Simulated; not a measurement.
# FGeH3: molecular dynamics

Aim: follow the molecule's vibrations and see whether its bonds hold. The start is relaxed first. Runs: 250 steps of 0.25 fs at constant energy, with velocities drawn for 200 K; 250 steps of 1 fs under a Langevin thermostat at 400 K. SMILES of the start: [F][GeH3].

Program: an electronic-structure code. Level of theory: RKS B3LYP-D4/def2-TZVP. These are calculated values, not measurements.

## (1) The system as given

Bond lengths: Ge1–F2 1.680 Å, Ge1–H3 1.550 Å, Ge1–H4 1.549 Å, Ge1–H5 1.549 Å. Angles: F2–Ge1–H3 109.5°, F2–Ge1–H4 109.5°, F2–Ge1–H5 109.5°, H3–Ge1–H4 109.5°, H3–Ge1–H5 109.5°, H4–Ge1–H5 109.5°.

Coordinates:

```xyz
5

Ge    0.0000    0.0000    0.0000
F     0.0000    0.0000    1.6800
H     1.4616    0.0000   -0.5162
H    -0.7300    1.2648   -0.5162
H    -0.7300   -1.2648   -0.5162
```

## (2) Relaxing the start

Contents of input.yaml:

```yaml
crystal:
  periodic: [false, false, false]
  atoms:
    - { symbol: Ge, position_ang: [0.0, 0.0, 0.0] }
    - { symbol: F, position_ang: [0.0, 0.0, 1.68] }
    - { symbol: H, position_ang: [1.4616, 0.0, -0.5162] }
    - { symbol: H, position_ang: [-0.73, 1.2648, -0.5162] }
    - { symbol: H, position_ang: [-0.73, -1.2648, -0.5162] }
basis:
  gaussian: { orbitals: def2-TZVP }
hamiltonian:
  xc: b3lyp
  dispersion: d4
relax:
  f_tol: 0.02
  max_steps: 40
output:
  orbitals: {}
```

Started as:

```console
$ dft run input.yaml --threads 2 --pin off --max-ram 3072MiB --backend cpu --events-out ev --progress --plain --runs-dir out
```

The log of the run, shortened:

```text
Warning: RAYON_NUM_THREADS=2 ignored (pool sized by the plan → 2); use --threads N
[...]
Functional definition: B3LYP
[...]
677 factors; their error is unknown
[...]
mean field -59287.20122644 eV, -2178.7644587632 hartree, gradient 5.9e-5 eV, S^2 0.000000; 0 other end points of the search recorded, 0 dependent functions left out
[...]
reference -59287.20143062 eV, -2178.7644662670 hartree; 22, 22 occupied and 75, 75 virtual orbitals, 677 factors
relax step   1: F+E_penalty+E_count = -59287.28113830 eV  Δ(F+E_penalty+E_count) = +0.000e0 eV  max|allowed force component| = 2.876e0 eV/Å  Δτ_max = 0.0000 Å  (24 SCF iters, accepted)
[...]
relax step   3: F+E_penalty+E_count = -59287.38401777 eV  Δ(F+E_penalty+E_count) = -2.373e-2 eV  max|allowed force component| = 5.438e-2 eV/Å  Δτ_max = 0.0296 Å  (27 SCF iters, accepted)
[...]
relax step   4: F+E_penalty+E_count = -59287.38448092 eV  Δ(F+E_penalty+E_count) = -4.631e-4 eV  max|allowed force component| = 8.900e-3 eV/Å  Δτ_max = 0.0068 Å  (28 SCF iters, accepted)
677 factors; their error is unknown
mean field -59287.30509619 eV, -2178.7682759062 hartree, gradient 2.0e-5 eV, S^2 0.000000; 1 other end points of the search recorded, 0 dependent functions left out
[...]
reference -59287.30530121 eV, -2178.7682834407 hartree; 22, 22 occupied and 75, 75 virtual orbitals, 677 factors
Total energy: -59287.38468594 eV, -2178.7712007757 hartree
Atom 0 at     0.000301    -0.000000    -0.069375 Å, force     0.000377     0.000000     0.008900 eV/Å
Atom 1 at     0.000124    -0.000000     1.684429 Å, force    -0.000110    -0.000000     0.001155 eV/Å
Atom 2 at     1.474782     0.000000    -0.494371 Å, force    -0.000806     0.000000    -0.003388 eV/Å
Atom 3 at    -0.736803     1.276922    -0.494641 Å, force     0.000270    -0.000809    -0.003334 eV/Å
Atom 4 at    -0.736803    -1.276922    -0.494641 Å, force     0.000270     0.000809    -0.003334 eV/Å
Dipole moment:     0.000011     0.000000    -0.456096 e Å
```

Wall time 5.8 s (2 threads of Arm Neoverse V1, shared host); peak memory 0.15 GiB.

The steps of the relaxation:

```csv
step,energy from step 1 (eV),largest force component (eV/Å)
1,0.0000,2.8764
2,-0.0792,1.2659
3,-0.1029,0.0544
4,-0.1033,0.0089
```

Step 1 is the start.

After: Bond lengths: Ge1–F2 1.754 Å, Ge1–H3 1.535 Å, Ge1–H4 1.535 Å, Ge1–H5 1.535 Å. Angles: F2–Ge1–H3 106.1°, F2–Ge1–H4 106.1°, F2–Ge1–H5 106.1°, H3–Ge1–H4 112.6°, H3–Ge1–H5 112.6°, H4–Ge1–H5 112.6°.

## (3) Run 1

250 steps of 0.25 fs at constant energy, with velocities drawn for 200 K, from the relaxed start.

Contents of input.yaml:

```yaml
crystal:
  periodic: [false, false, false]
  atoms:
    - { symbol: Ge, position_ang: [0.000301, 0.0, -0.069375] }
    - { symbol: F, position_ang: [0.000124, 0.0, 1.684429] }
    - { symbol: H, position_ang: [1.474782, 0.0, -0.494371] }
    - { symbol: H, position_ang: [-0.736803, 1.276922, -0.494641] }
    - { symbol: H, position_ang: [-0.736803, -1.276922, -0.494641] }
basis:
  gaussian: { orbitals: def2-TZVP }
hamiltonian:
  xc: b3lyp
  dispersion: d4
md:
  timestep: 0.25
  n_steps: 250
  ensemble: nve
  temperature: 200.0
  initial_velocities: maxwell_boltzmann
  seed: 678298
```

Started as:

```console
$ dft run input.yaml --threads 2 --pin off --max-ram 3072MiB --backend cpu --events-out ev --progress --plain --runs-dir out
```

The log of the run, shortened:

```text
Warning: RAYON_NUM_THREADS=2 ignored (pool sized by the plan → 2); use --threads N
[...]
[... 1 set-up line as earlier in the session ...]
[...]
677 factors; their error is unknown
[...]
mean field -59287.30509619 eV, -2178.7682759062 hartree, gradient 3.4e-5 eV, S^2 0.000000; 0 other end points of the search recorded, 0 dependent functions left out
[...]
reference -59287.30530121 eV, -2178.7682834407 hartree; 22, 22 occupied and 75, 75 virtual orbitals, 677 factors
md step     0: t =     0.00 fs  T =   200.0 K  F+E_penalty+E_count = -59287.38448092 eV  E_kin = 0.077556 eV  conserved = -59287.30692492 eV  (25 SCF iters)
[...]
md step    19: t =     4.75 fs  T =    64.8 K  F+E_penalty+E_count = -59287.33192458 eV  E_kin = 0.025112 eV  conserved = -59287.30681250 eV  (18 SCF iters)
[...]
md step    38: t =     9.50 fs  T =    60.9 K  F+E_penalty+E_count = -59287.33046256 eV  E_kin = 0.023627 eV  conserved = -59287.30683595 eV  (18 SCF iters)
[...]
md step    57: t =    14.25 fs  T =   128.7 K  F+E_penalty+E_count = -59287.35678679 eV  E_kin = 0.049905 eV  conserved = -59287.30688172 eV  (27 SCF iters)
[...]
md step    74: t =    18.50 fs  T =    70.6 K  F+E_penalty+E_count = -59287.33418328 eV  E_kin = 0.027387 eV  conserved = -59287.30679619 eV  (18 SCF iters)
md step    75: t =    18.75 fs  T =    65.1 K  F+E_penalty+E_count = -59287.33202946 eV  E_kin = 0.025241 eV  conserved = -59287.30678852 eV  (18 SCF iters)
```

## (4) The log goes on: dynamics from the start

Output, continued, shortened:

```text
md step    76: t =    19.00 fs  T =    62.3 K  F+E_penalty+E_count = -59287.33093439 eV  E_kin = 0.024150 eV  conserved = -59287.30678440 eV  (18 SCF iters)
[...]
md step   100: t =    25.00 fs  T =    87.1 K  F+E_penalty+E_count = -59287.34061479 eV  E_kin = 0.033776 eV  conserved = -59287.30683872 eV  (19 SCF iters)
[...]
md step   124: t =    31.00 fs  T =   153.5 K  F+E_penalty+E_count = -59287.36644573 eV  E_kin = 0.059528 eV  conserved = -59287.30691751 eV  (27 SCF iters)
[...]
md step   148: t =    37.00 fs  T =   146.6 K  F+E_penalty+E_count = -59287.36372871 eV  E_kin = 0.056836 eV  conserved = -59287.30689316 eV  (27 SCF iters)
[...]
md step   170: t =    42.50 fs  T =    26.7 K  F+E_penalty+E_count = -59287.31713043 eV  E_kin = 0.010339 eV  conserved = -59287.30679117 eV  (19 SCF iters)
md step   171: t =    42.75 fs  T =    27.3 K  F+E_penalty+E_count = -59287.31739265 eV  E_kin = 0.010600 eV  conserved = -59287.30679256 eV  (19 SCF iters)
```

## (5) More of the same log: dynamics from the start

The log, continued, shortened:

```text
md step   172: t =    43.00 fs  T =    30.4 K  F+E_penalty+E_count = -59287.31857036 eV  E_kin = 0.011775 eV  conserved = -59287.30679580 eV  (18 SCF iters)
[...]
md step   191: t =    47.75 fs  T =   115.4 K  F+E_penalty+E_count = -59287.35165887 eV  E_kin = 0.044768 eV  conserved = -59287.30689053 eV  (28 SCF iters)
[...]
md step   210: t =    52.50 fs  T =   140.0 K  F+E_penalty+E_count = -59287.36117437 eV  E_kin = 0.054283 eV  conserved = -59287.30689125 eV  (27 SCF iters)
[...]
md step   229: t =    57.25 fs  T =    62.7 K  F+E_penalty+E_count = -59287.33113279 eV  E_kin = 0.024331 eV  conserved = -59287.30680176 eV  (18 SCF iters)
[...]
md step   248: t =    62.00 fs  T =   164.4 K  F+E_penalty+E_count = -59287.37066637 eV  E_kin = 0.063744 eV  conserved = -59287.30692276 eV  (27 SCF iters)
md step   249: t =    62.25 fs  T =   161.0 K  F+E_penalty+E_count = -59287.36935983 eV  E_kin = 0.062437 eV  conserved = -59287.30692325 eV  (27 SCF iters)
[...]
md step   250: t =    62.50 fs  T =   154.8 K  F+E_penalty+E_count = -59287.36695140 eV  E_kin = 0.060031 eV  conserved = -59287.30692071 eV  (23 SCF iters)
Total energy: -59287.36715611 eV, -2178.7705565662 hartree
Atom 0 at     0.000777     0.001809    -0.067662 Å, force     0.117600    -0.184608    -0.162832 eV/Å
Atom 1 at    -0.003569    -0.003284     1.681866 Å, force     0.091192     0.101141     0.064409 eV/Å
Atom 2 at     1.445857    -0.041212    -0.574667 Å, force     0.137281     0.091058     0.141278 eV/Å
Atom 3 at    -0.714288     1.268734    -0.526983 Å, force    -0.120242     0.107120     0.030040 eV/Å
Atom 4 at    -0.695088    -1.295973    -0.457116 Å, force    -0.225832    -0.114712    -0.072895 eV/Å
Dipole moment:    -0.004196     0.019760    -0.437635 e Å
```

It took 4.6 min on 2 threads of Arm Neoverse V1, shared host; peak memory 0.18 GiB.

## (6) The trajectory

The trajectory, every 10 steps (energies from step 0):

```csv
time (fs),T (K),potential energy change (meV/atom),total energy change (meV/atom)
0.0,200,0.0,0.00
2.5,90,8.6,0.02
5.0,75,9.7,0.02
7.5,143,4.4,0.00
10.0,37,12.7,0.02
12.5,32,13.0,0.02
15.0,160,3.1,0.00
17.5,112,6.8,0.01
20.0,79,9.4,0.02
22.5,179,1.6,0.00
25.0,87,8.8,0.02
27.5,23,13.8,0.03
30.0,131,5.4,0.01
32.5,114,6.7,0.01
35.0,47,11.9,0.03
37.5,168,2.4,0.00
40.0,126,5.8,0.01
42.5,27,13.5,0.03
45.0,110,7.0,0.01
47.5,127,5.7,0.00
50.0,25,13.6,0.03
52.5,140,4.7,0.01
55.0,165,2.8,0.01
57.5,57,11.1,0.03
60.0,110,7.0,0.01
62.5,155,3.5,0.00
```

time (fs), T (K) and a bar:
```
      0.0        200 ##############################
      2.8         76 ##########
      5.5         97 ##############
      8.2        123 ##################
     10.8         11 
     13.5         86 ############
     16.2        163 ########################
     19.0         62 ########
     21.8        162 ########################
     24.5        116 #################
     27.2         19 #
     30.0        131 ###################
     32.5        114 ################
     35.2         54 #######
     38.0        181 ###########################
     40.8         83 ###########
     43.5         43 #####
     46.2        148 ######################
     49.0         51 ######
     51.8         92 #############
     54.2        185 ############################
     57.0         71 #########
     59.8         98 ##############
     62.5        155 #######################
```

(Part 1 of 2 ends here.)
